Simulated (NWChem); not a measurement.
|  | SMILES | formula | geometry optimised at |
|---|---|---|---|
| A | [CH3][Ga]([CH3])[CH3] | C3H9Ga | PBE0/def2-SVP |
| B | [SiH2]1C(F)=C[C@@H]1F | C3H4F2Si | PBE0/def2-SVP |
| C | [Cl][Mo](=[S])([F])=[NH] | MoNHSClF | PBE0/def2-SVP |
| D | C(CO)O | C2H6O2 | PBE0/def2-SVP |

Task: Rank by dipole moment, lowest first, as NWChem gives it at LDA (Slater exchange, VWN5)/def2-SVP; def2 core potentials past Kr. Flexible species stand in one conformer each, which need not be the lowest.

Result: A (0.00 D), B (1.16 D), C (1.94 D), D (2.56 D)
